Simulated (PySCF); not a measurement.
**The bond of AtO−, level by level**

One table from this session's results is given with a row withheld; the runs are named, their logs left out.

Method: At def2-SVPD with ECP60, O def2-SVPD, scalar-relativistic core potentials; program: PySCF 2.14.0.

Set-up of the first run:

The job is set up so:

| Property | Result |
| --- | --- |
| atoms | At, O |
| charge | -1 |
| basis | At def2-SVPD with ECP60, O def2-SVPD |
| Hamiltonian | scalar-relativistic core potentials |
| basis functions | 58 |
| electrons treated | 34 |
| masses in u | 209.9871, 15.9949 |
| levels | PBE0, PBE, r²SCAN, B3LYP, r²SCANh, M06-L, HF, MP2, SCS-MP2, CCSD, CCSD(T) |
| grid | 80 radial by 434 angular points |
| occupations | held fixed by the projection of orbital angular momentum |
| dissociation limit | At− + O, each in its ground configuration |
| starting distance in angstrom | 2.125 |
| values of 2S to try | 0, 2 |

Launch:

```console
$ OMP_NUM_THREADS=1 python dia.py task.json out
```

Steps of the session up to this table: Input; The PBE0 curve of the state that the search chose; Higher solutions at PBE0; PBE (GGA); r²SCAN (meta-GGA); B3LYP (global hybrid GGA); r²SCANh; M06-L; RHF (mean field); Adding correlation.

One of the session's tables, all rows but one given; the rest of the session is left out.

Energy (eV) from each level's lowest point:

```
R (Å)    RHF  RHF-MP2  RHF-SCS-MP2  RHF-CCSD  RHF-CCSD(T)
1.793  1.102    1.209        1.242       n/a          n/a
1.877  0.472    0.508        0.537     0.613        0.667
1.960  0.143    0.136        0.157     0.217        0.253
2.022  0.031    0.016        0.028     0.063        0.088
2.085  0.000    0.000        0.000     0.000        0.011
2.147      ?        ?            ?         ?            ?
2.231  0.114    0.240        0.205     0.082        0.057
2.335  0.275    0.557        0.493     0.257        0.202
2.460  0.493    1.008        0.909     0.529        0.429
2.627  0.771    1.626        1.484       n/a          n/a
```

Estimate the missing values for R (Å) = 2.147.

Worked estimate for «RHF». A straight line through the neighbours (2.085, 0.000) and (2.231, 0.114) gives 0.000 + (0.114 − 0.000) × (2.147 − 2.085) / (2.231 − 2.085) = 0.048; a parabola fitted to 4 rows on both sides gives 0.030.

As computed: RHF: 0.025; RHF-MP2: 0.063; RHF-SCS-MP2: 0.049; RHF-CCSD: 0.003; RHF-CCSD(T): 0.000. In «RHF» the line misses by +0.023 and the parabola by +0.005.
